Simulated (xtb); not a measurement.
**GFN1-xTB run of C3H9Si (SMILES C[CH]C[SiH3])**

What is the electronic atomisation energy of C3H9Si at GFN1-xTB? 

The calculation is run with xtb 6.7.1.

1 further run of the same task is left out (set aside as unsound or not needed).

### 1 The structure to begin with

C3H9Si has 13 atoms, charge 0, and is taken as a doublet. As SMILES, `C[CH]C[SiH3]`. The coordinates come from a GFN2-xTB relaxation. This is one conformer, not always the lowest.

Bond lengths: C1–C2 1.480 Å, C2–C3 1.460 Å, C3–Si4 1.934 Å, C1–H5 1.089 Å, C1–H6 1.097 Å, C1–H7 1.094 Å, C2–H8 1.077 Å, C3–H9 1.090 Å, C3–H10 1.090 Å, Si4–H11 1.463 Å, Si4–H12 1.462 Å, Si4–H13 1.466 Å. Some angles: C1–C2–C3 122.3°, C2–C3–Si4 107.9°, C1–C2–H8 118.3°, C3–C2–H8 119.2°, C2–C1–H5 110.8°, C2–C1–H6 111.2°, C2–C1–H7 111.6°, C2–C3–H9 111.5°, C2–C3–H10 111.7°, Si4–C3–H9 108.6°.

### 2 Energy and gradient at GFN1-xTB

detailed.inp

```
$chrg 0
$spin 1
$end
```

struc.xyz

```xyz
13
C3H9Si
C     -0.98051     1.22244    -0.95990
C     -0.68998     0.66133     0.37857
C      0.64753     0.22337     0.76873
Si     0.84393    -1.62731     0.24381
H     -0.11803     1.12163    -1.61637
H     -1.23262     2.28818    -0.89803
H     -1.83739     0.72806    -1.42595
H     -1.51146     0.50661     1.05712
H      1.42075     0.80941     0.27124
H      0.79679     0.29627     1.84568
H      0.65273    -1.70379    -1.20426
H     -0.17214    -2.40628     0.94968
H      2.18041    -2.11992     0.58966
```

Launch:

```sh
$ xtb struc.xyz --input detailed.inp --gfn 1 --grad --json --parallel 1 > out.txt 2> xtb.err
```

The program printed:

```text
* xtb version 6.7.1
[...]
          :  # basis functions                  40          :
[...]
          :  # electrons                        25          :
[...]
          :  Hamiltonian                  GFN1-xTB          :
[...]
          :  net charge                          0          :
          :  unpaired electrons                  1          :
[...]
   *** convergence criteria satisfied after 10 iterations ***
[...]
         ::                     SUMMARY                     ::
         :::::::::::::::::::::::::::::::::::::::::::::::::::::
         :: total energy             -12.979757212420 Eh    ::
         :: gradient norm              0.024444187979 Eh/a0 ::
         :: HOMO-LUMO gap              3.162092173544 eV    ::
         ::.................................................::
         :: SCC energy               -13.148583254179 Eh    ::
         :: -> electrostatic           0.003762280694 Eh    ::
         :: repulsion energy           0.173052184506 Eh    ::
         :: dispersion energy         -0.004226142746 Eh    ::
         :: halogen bond corr.         0.000000000000 Eh    ::
         :: add. restraining           0.000000000000 Eh    ::
         :: total charge               0.000000000000 e     ::
         :::::::::::::::::::::::::::::::::::::::::::::::::::::
[...]
        13        1.0000           -0.3158742              -8.5954 (HOMO)
        14                         -0.1996694              -5.4333 (LUMO)
[...]
     #   Z sym  total        # sym  WBO       # sym  WBO       # sym  WBO
 ---------------------------------------------------------------------------
     1   6 C    3.998 --     2 C    1.066     5 H    0.981     7 H    0.967
                             6 H    0.957
     2   6 C    3.460 --     3 C    1.117     1 C    1.066     8 H    0.976
                             4 Si   0.206
     3   6 C    3.975 --     2 C    1.117     4 Si   0.952     9 H    0.920
                            10 H    0.920
     4  14 Si   4.095 --     3 C    0.952    12 H    0.936    11 H    0.935
                            13 H    0.932     2 C    0.206
     5   1 H    1.004 --     1 C    0.981
     6   1 H    1.011 --     1 C    0.957
     7   1 H    1.008 --     1 C    0.967
     8   1 H    1.001 --     2 C    0.976
     9   1 H    1.006 --     3 C    0.920
[...]
          | TOTAL ENERGY              -12.979757212420 Eh   |
          | GRADIENT NORM               0.024444187979 Eh/α |
          | HOMO-LUMO GAP               3.162092173544 eV   |
           -------------------------------------------------
[...]
```

Standard error:

```text
normal termination of xtb
```

Run time: 0.042 s. Hardware: 1 thread of Intel Xeon Platinum 8488C (Sapphire Rapids), shared host.

### 3 The C atom: a single-point energy at GFN1-xTB

.CHRG

```
0
```

.UHF

```
2
```

coord

```
$coord
      0.000000000000      0.000000000000      0.000000000000  c
$end
```

Run the same way, it converges to -1.73932 Eh (log not shown).

### 4 The H atom: the energy at GFN1-xTB

.CHRG is that of step 3.

.UHF

```
1
```

start.xyz

```xyz
1
start
H      0.000000     0.000000     0.000000
```

Run the same way, it converges to -0.40143 Eh (log not shown).

### 5 The Si atom: a single-point energy at GFN1-xTB

coord

```
$coord
      0.000000000000      0.000000000000      0.000000000000  si
$end
```

Run the same way, it converges to -1.62345 Eh (log not shown).

### 6 Outcome

Level: GFN1-xTB.

| quantity | value |
| --- | --- |
| molecule: total energy | -12.97976 Eh |
| molecule: dipole moment | 0.61 D |
| molecule: HOMO energy (partly filled) | -8.60 eV |
| molecule: LUMO energy | -5.43 eV |
| molecule: dispersion energy | -11.10 kJ/mol |
| molecule: largest force on an atom | 0.882 eV/Å |
| C atom: total energy | -1.73932 Eh |
| C atom: dipole moment | 0.00 D |
| C atom: HOMO energy (partly filled) | -10.05 eV |
| C atom: LUMO energy | -10.05 eV |
| H atom: total energy | -0.40143 Eh |
| H atom: dipole moment | 0.00 D |
| H atom: HOMO energy (partly filled) | -10.92 eV |
| Si atom: total energy | -1.62345 Eh |
| Si atom: dipole moment | 0.00 D |
| Si atom: HOMO energy (partly filled) | -7.56 eV |
| Si atom: LUMO energy | -7.56 eV |
| electronic atomisation energy | 68.722 eV |

What this shows: The method runs without spin polarisation, so open shells lack the exchange term that lowers high spin: such energies come out too high. The largest force (molecule) is 0.88 eV/Å: the shape isn't a stationary point for this species at this level. Taking the molecule apart into free atoms costs 68.72 eV (1585 kcal/mol), before zero-point energy and without spin-orbit coupling. Tight-binding and semi-empirical models aren't fitted to free atoms, so this value can be far from the true one.
